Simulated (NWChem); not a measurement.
Species: C₃H₇O cation; SMILES CC(C)=[OH+]

```xyz
11

C     -0.6421    -1.2972     0.0236
C      0.0611    -0.0140     0.0025
C     -0.6428     1.2737    -0.0119
O      1.3303    -0.0751     0.0005
H     -1.5754    -1.2332     0.6012
H     -0.9391    -1.5111    -1.0232
H      0.0062    -2.1124     0.3693
H     -0.0037     2.1215    -0.2961
H     -1.0262     1.4440     1.0135
H     -1.5325     1.2220    -0.6583
H      1.7762     0.7928    -0.0482
```
Atoms are numbered in this order, from 1.

Program: NWChem. Pople sets run with spherical d functions. STO-3G and 3-21G are far too small for this property and stand as cheap habits. Structure relaxed at the PBE0/def2-SVP level. Field at 589 nm.

| level | isotropic polarisability (bohr³) | anisotropy (bohr³) | relative time |
|---|---|---|---|
| B3LYP/STO-3G | 21.2 | 12.9 | 1 |
| B3LYP/6-31G* | 34.1 | 13.5 | 4 |
| B3LYP/def2-SVP | 34.8 | 13.6 | 5 |
| B3LYP/def2-SVPD | 38.9 | 13.1 | 10 |
| B3LYP/aug-cc-pVDZ | 39.4 | 13.3 | 20 |

Relative times are rough (shared machine, one core).
